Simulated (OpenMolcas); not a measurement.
# SiH2OF2 (SMILES O[SiH](F)F), step by step

We compute a single-point energy (HF/ANO-RCC-MB), then a single-point energy (CASSCF(2,2)/ANO-RCC-VDZP), then the energy along one coordinate (CASPT2(2,2)/ANO-RCC-VDZP), then an energy scan (SC-NEVPT2(2,2)/ANO-RCC-VDZP), then the energy along one coordinate (MC-PDFT[tPBE](2,2)/ANO-RCC-VDZP) of SiH2OF2. 

The calculation is run with OpenMolcas 26.06.

**1. The structure to begin with**

The species is SiH2OF2 (6 atoms), meant as a singlet with charge 0. As SMILES, `O[SiH](F)F`. The coordinates come from a PBE0-D4/def2-TZVP relaxation. This is one conformer, not always the lowest.

Bond lengths: O1–Si2 1.614 Å, Si2–F3 1.584 Å, Si2–F4 1.584 Å, O1–H5 0.958 Å, Si2–H6 1.463 Å. Angles: O1–Si2–F3 111.2°, O1–Si2–F4 111.2°, F3–Si2–F4 105.5°, O1–Si2–H6 108.6°, F3–Si2–H6 110.2°, F4–Si2–H6 110.2°, Si2–O1–H5 120.9°.

**2. A single-point energy at HF/ANO-RCC-MB (DKH2) (run 1)**

struct.xyz reads:

```xyz
6

O      0.027700     1.137900    -0.556400
Si     0.121400    -0.236200     0.285200
F      0.731800    -1.405100    -0.592400
F     -1.315500    -0.739700     0.722100
H     -0.477400     1.183000    -1.369500
H      0.954100    -0.003800     1.464900
```

step1.inp reads:

```
&GATEWAY
 Coord
 struct.xyz
 Basis
 ANO-RCC-MB
 Group
 NoSym

&SEWARD

&SCF
 PrOrbitals
 0

&LOCALISATION
 Occupied
 Freeze
 Pipek-Mezey

&LOCALISATION
 FileOrb
 $Project.LocOrb
 Virtual
 Pipek-Mezey
```

On the command line:

```bash
$ export MOLCAS_MEM=1860
$ pymolcas step1.inp > step1.log
```

The log of the run:

```text
--- Start Module: gateway ---
[...]
--- Stop Module: gateway /rc=_RC_ALL_IS_WELL_ ---
[...]
      Basis functions           26
[...]
       Convergence after   8 Iterations
[...]
::    Total SCF energy                               -564.5662842177
[...]
      Total spin, S                                     0.0000000000
[...]
      Total electronic charge=   42.000000
      Total            charge=   -0.000000
[...]
      Dipole Moment (debye):
      Origin of the operator (angstrom)=   -0.0806   -0.3330    0.0195
                   X=  2.6139E-02               Y=  9.1539E-01               Z= -4.3006E-01           Total=  1.0117E+00
      Quadrupole Moment (debye*angstrom):
[...]
--- Start Module: localisation ---
[...]
--- Stop Module: localisation /rc=_RC_ALL_IS_WELL_ ---
--- Start Module: localisation ---
[...]
--- Stop Module: localisation /rc=_RC_ALL_IS_WELL_ ---
[...]
```

It took 4.8 s on 1 thread of AMD EPYC 7R43 (Zen 3), shared host; peak memory 0.38 GiB.

**3. The energy at CASSCF(2,2)/ANO-RCC-VDZP (DKH2) (run 2)**

struct.xyz is that of step 2.

step2.input reads:

```
&GATEWAY
  Coord
  struct.xyz
  Basis
  ANO-RCC-MB
  Group
  NoSym

&SEWARD

&RASSCF
  FileOrb
  $CurrDir/step1.LocOrb
  Alter
  1
  1 22 25
  Spin
  1
  Nactel
  2 0 0
  Inactive
  20
  Ras2
  2
  OrbListing
  Nothing
>>> COPY $Project.RunFile RUNFIL1
>>> COPY $Project.RasOrb INPORB

&GATEWAY
  Coord
  struct.xyz
  Basis
  ANO-RCC-VDZP
  Group
  NoSym

&SEWARD
>>> COPY $Project.RunFile RUNFIL2

&EXPBAS

&RASSCF
  FileOrb
  $Project.ExpOrb
  Spin
  1
  Nactel
  2 0 0
  Inactive
  20
  Ras2
  2
  OrbListing
  Nothing
  OrbAppear
  Compact
```

On the command line:

```bash
$ export MOLCAS_MEM=1860
$ pymolcas step2.input > step2.log
```

The log of the run:

```text
--- Start Module: gateway ---
[...]
--- Stop Module: gateway /rc=_RC_ALL_IS_WELL_ ---
[...]
      Basis functions           26
[...]
      Number of active orbitals                  2
[...]
      Spin quantum number                      0.0
[...]
      Active orbitals                            2
[...]
      Number of CSFs                             3
[...]
      Number of root(s) required                 1
[...]
      Convergence after  9 iterations
[...]
      printout of CI-coefficients larger than  0.05 for root  1
      energy=    -564.579212
      conf/sym  11     Coeff  Weight
             1  20   0.99472 0.98946
             3  02  -0.10264 0.01054
      Natural orbitals and occupation numbers for root  1
      sym 1:   1.978928   0.021072
      ************************************************************************************************************************
      *                                                    Final results                                                     *
[...]
::    RASSCF root number  1 Total energy:   -564.57921157
[...]
      Basis functions           70
[...]
--- Start Module: expbas ---
[...]
--- Stop Module: expbas /rc=_RC_ALL_IS_WELL_ ---
--- Start Module: rasscf ---
[...]
      Convergence after 13 iterations
[...]
      Natural orbitals and occupation numbers for root  1
      sym 1:   1.982640   0.017360
      ************************************************************************************************************************
      *                                                    Final results                                                     *
[...]
::    RASSCF root number  1 Total energy:   -564.97507743
[...]
      Total electronic charge=   42.000000
      Total            charge=   -0.000000
[...]
      Dipole Moment (debye):
      Origin of the operator (angstrom)=   -0.0806   -0.3330    0.0195
                   X=  4.4150E-02               Y=  1.1256E+00               Z= -5.0769E-01           Total=  1.2356E+00
      Quadrupole Moment (debye*angstrom):
[...]
--- Stop Module: rasscf /rc=_RC_ALL_IS_WELL_ ---
[...]
```

It took 18 s on 1 thread of AMD EPYC 7R43 (Zen 3), shared host; peak memory 0.43 GiB.

**4. An energy scan at CASPT2(2,2)/ANO-RCC-VDZP (DKH2, ipea shift 0.25 Eh, pt2 variant SS) (run 3)**

step3.input reads:

```
* F2H2OSi CASPT2
>>> COPY $CurrDir/step2.RasOrb $Project.RasOrb
>>> ForEach K in (1, 2, 3, 4, 5, 6, 7, 8, 9)

&gateway
  coord = $CurrDir/point$K.xyz
  basis = ANO-RCC-VDZP
  group = NoSym

&seward

&rasscf
  fileorb = $Project.RasOrb
  spin = 1
  nactel = 2 0 0
  inactive = 20
  ras2 = 2
  orblisting = Nothing
  orbappear = Compact

&caspt2
  imaginary = 0.2
  frozen = 8
>>> EndDo
```

On the command line:

```bash
$ export MOLCAS_MEM=1860
$ pymolcas step3.input > step3.log
```

The log of the run:

```text
[...]
      Basis functions           70
[...]
      Number of active orbitals                  2
[...]
      Spin quantum number                      0.0
[...]
      Active orbitals                            2
[...]
      Number of CSFs                             3
[...]
      Number of root(s) required                 1
[...]
      Convergence after 10 iterations
[...]
      Natural orbitals and occupation numbers for root  1
      sym 1:   1.988435   0.011565
      ************************************************************************************************************************
      *                                                    Final results                                                     *
[...]
::    RASSCF root number  1 Total energy:   -564.96333146
[...]
::    CASPT2 Root  1     Total energy:   -565.62808829
[...]
      Convergence after 10 iterations
[...]
      Natural orbitals and occupation numbers for root  1
      sym 1:   1.982619   0.017381
      ************************************************************************************************************************
      *                                                    Final results                                                     *
[...]
      Convergence after  9 iterations
[...]
      Natural orbitals and occupation numbers for root  1
      sym 1:   1.794481   0.205519
      ************************************************************************************************************************
      *                                                    Final results                                                     *
[...]
      Convergence after  8 iterations
[...]
      Natural orbitals and occupation numbers for root  1
      sym 1:   1.585395   0.414605
      ************************************************************************************************************************
      *                                                    Final results                                                     *
[...]
      Convergence after  8 iterations
[...]
      Natural orbitals and occupation numbers for root  1
      sym 1:   1.306946   0.693054
      ************************************************************************************************************************
      *                                                    Final results                                                     *
[...]
::    RASSCF root number  1 Total energy:   -564.82782877
[...]
::    CASPT2 Root  1     Total energy:   -565.48306648
[...]
      Convergence after  7 iterations
[...]
::    RASSCF root number  1 Total energy:   -564.82399600
[...]
::    CASPT2 Root  1     Total energy:   -565.47841483
[...]
```

It took 1.9 min on 1 thread of AMD EPYC 7R43 (Zen 3), shared host; peak memory 0.43 GiB.

The scan, from its lowest point:

```
H6–Si2 (Å)  energy (kJ/mol)
     1.316             28.2
     1.463              0.0
     1.609             15.9
     1.828             77.7
     2.121            178.5
     2.486            286.0
     2.925            366.4
     3.510            409.0
     4.388            421.2
```

**5. The energy along one coordinate at SC-NEVPT2(2,2)/ANO-RCC-VDZP (DKH2, pt2 variant SC-NEVPT2) (run 4)**

step4.input reads:

```
>>> COPY $CurrDir/step2.RasOrb $Project.RasOrb
>>> ForEach K in (1, 2, 3, 4, 5, 6, 7, 8, 9)

&GATEWAY
 COORD=$CurrDir/point$K.xyz
 BASIS=ANO-RCC-VDZP
 GROUP=NoSym

&SEWARD

&RASSCF
 FILEORB=$Project.RasOrb
 SPIN=1
 NACTEL=2 0 0
 INACTIVE=20
 RAS2=2
 ORBLISTING=Nothing
 ORBAPPEAR=Compact

&CASPT2
 SC-NEVPT2
 FROZEN=8
>>> EndDo
```

On the command line:

```bash
$ export MOLCAS_MEM=1860
$ pymolcas step4.input > step4.log
```

The log of the run:

```text
[...]
      Basis functions           70
[...]
      Number of active orbitals                  2
[...]
      Spin quantum number                      0.0
[...]
      Active orbitals                            2
[...]
      Number of CSFs                             3
[...]
      Number of root(s) required                 1
[...]
      Convergence after 10 iterations
[...]
      printout of CI-coefficients larger than  0.05 for root  1
      energy=    -564.963331
      conf/sym  11     Coeff  Weight
             1  20   0.99710 0.99422
             3  02  -0.07604 0.00578
      Natural orbitals and occupation numbers for root  1
      sym 1:   1.988435   0.011565
      ************************************************************************************************************************
      *                                                    Final results                                                     *
[...]
::    RASSCF root number  1 Total energy:   -564.96333146
[...]
      E2 (Variational):          -0.6572600445
[...]
::    SC-NEVPT2 Root  1     Total energy:   -565.62058191
[...]
      Convergence after 10 iterations
[...]
      Natural orbitals and occupation numbers for root  1
      sym 1:   1.982619   0.017381
      ************************************************************************************************************************
      *                                                    Final results                                                     *
[...]
      Convergence after  9 iterations
[...]
      Natural orbitals and occupation numbers for root  1
      sym 1:   1.794481   0.205519
      ************************************************************************************************************************
      *                                                    Final results                                                     *
[...]
      Convergence after  8 iterations
[...]
      Natural orbitals and occupation numbers for root  1
      sym 1:   1.585395   0.414605
      ************************************************************************************************************************
      *                                                    Final results                                                     *
[...]
      Convergence after  8 iterations
[...]
::    RASSCF root number  1 Total energy:   -564.82782877
[...]
::    SC-NEVPT2 Root  1     Total energy:   -565.48094140
[...]
      Convergence after  7 iterations
[...]
::    RASSCF root number  1 Total energy:   -564.82399600
[...]
      E2 (Variational):          -0.6525967564
[...]
      Reference weight:           0.85354
[...]
::    SC-NEVPT2 Root  1     Total energy:   -565.47659276
[...]
```

Run time: 1.9 min. Hardware: 1 thread of AMD EPYC 7R43 (Zen 3), shared host; peak memory 0.43 GiB.

The scan, from its lowest point:

```
H6–Si2 (Å)  energy (kJ/mol)
     1.316             30.9
     1.463              0.0
     1.609             13.9
     1.828             73.5
     2.121            172.3
     2.486            278.0
     2.925            356.8
     3.510            397.5
     4.388            409.0
```

**6. An energy scan at MC-PDFT[tPBE](2,2)/ANO-RCC-VDZP (DKH2) (run 5)**

step5.input reads:

```
* F2H2OSi MC-PDFT
>>> COPY $CurrDir/step2.RasOrb $Project.RasOrb
>>> ForEach K in (1, 2, 3, 4, 5, 6, 7, 8, 9)
&gateway
coord = $CurrDir/point$K.xyz
basis = ANO-RCC-VDZP
group = NoSym
&seward
&rasscf
fileorb = $Project.RasOrb
spin = 1
nactel = 2 0 0
inactive = 20
ras2 = 2
orblisting = Nothing
orbappear = Compact
&mcpdft
ksdft = T:PBE
>>> EndDo
```

On the command line:

```bash
$ export MOLCAS_MEM=1860
$ pymolcas step5.input > step5.log
```

The log of the run:

```text
--- Start Module: gateway ---
[...]
      Basis functions           70
[...]
      Number of active orbitals                  2
[...]
      Spin quantum number                      0.0
[...]
      Active orbitals                            2
[...]
      Number of CSFs                             3
[...]
      Number of root(s) required                 1
[...]
      Convergence after 10 iterations
[...]
      printout of CI-coefficients larger than  0.05 for root  1
      energy=    -564.963331
      conf/sym  11     Coeff  Weight
             1  20   0.99710 0.99422
             3  02  -0.07604 0.00578
      Natural orbitals and occupation numbers for root  1
      sym 1:   1.988435   0.011565
      ************************************************************************************************************************
      *                                                    Final results                                                     *
[...]
::    RASSCF root number  1 Total energy:   -564.96333146
[...]
::    MCPDFT root number  1 Total energy:   -566.28263851
[...]
      Convergence after 10 iterations
[...]
      Natural orbitals and occupation numbers for root  1
      sym 1:   1.982619   0.017381
      ************************************************************************************************************************
      *                                                    Final results                                                     *
[...]
      Convergence after  9 iterations
[...]
      Natural orbitals and occupation numbers for root  1
      sym 1:   1.794481   0.205519
      ************************************************************************************************************************
      *                                                    Final results                                                     *
[...]
      Convergence after  8 iterations
[...]
      Natural orbitals and occupation numbers for root  1
      sym 1:   1.585395   0.414605
      ************************************************************************************************************************
      *                                                    Final results                                                     *
[...]
      Convergence after  8 iterations
[...]
::    RASSCF root number  1 Total energy:   -564.82782877
[...]
::    MCPDFT root number  1 Total energy:   -566.13367151
[...]
      Convergence after  7 iterations
[...]
::    RASSCF root number  1 Total energy:   -564.82399600
[...]
      Total electronic charge=   42.000000
      Total            charge=   -0.000000
[...]
::    MCPDFT root number  1 Total energy:   -566.12966917
[...]
```

Run time: 1.8 min. Hardware: 1 thread of AMD EPYC 7R43 (Zen 3), shared host; peak memory 0.43 GiB.

The scan, from its lowest point:

```
H6–Si2 (Å)  energy (kJ/mol)
     1.316             30.4
     1.463              0.0
     1.609             13.6
     1.828             72.5
     2.121            172.5
     2.486            284.7
     2.925            374.2
     3.510            421.5
     4.388            432.0
```

**7. What came out**

| quantity | value |
| --- | --- |
| run 1, HF/ANO-RCC-MB: total energy | -564.56628 Eh |
| run 1, HF/ANO-RCC-MB: dipole moment | 1.01 D |
| run 1, HF/ANO-RCC-MB: HOMO energy | -15.18 eV |
| run 1, HF/ANO-RCC-MB: LUMO energy | 6.89 eV |
| run 1, HF/ANO-RCC-MB: HOMO–LUMO gap | 22.08 eV |
| run 2, CASSCF(2,2)/ANO-RCC-VDZP: total energy | -564.97508 Eh |
| run 2, CASSCF(2,2)/ANO-RCC-VDZP: dipole moment (CASSCF density) | 1.24 D |
| run 3, CASPT2(2,2)/ANO-RCC-VDZP: lowest energy of the scan | -565.63883 Eh |
| run 4, SC-NEVPT2(2,2)/ANO-RCC-VDZP: lowest energy of the scan | -565.63236 Eh |
| run 5, MC-PDFT[tPBE](2,2)/ANO-RCC-VDZP: lowest energy of the scan | -566.29422 Eh |

What this shows: Mulliken charges (run 2, CASSCF(2,2)/ANO-RCC-VDZP) run from -0.49 on F3 to +1.52 on Si2.
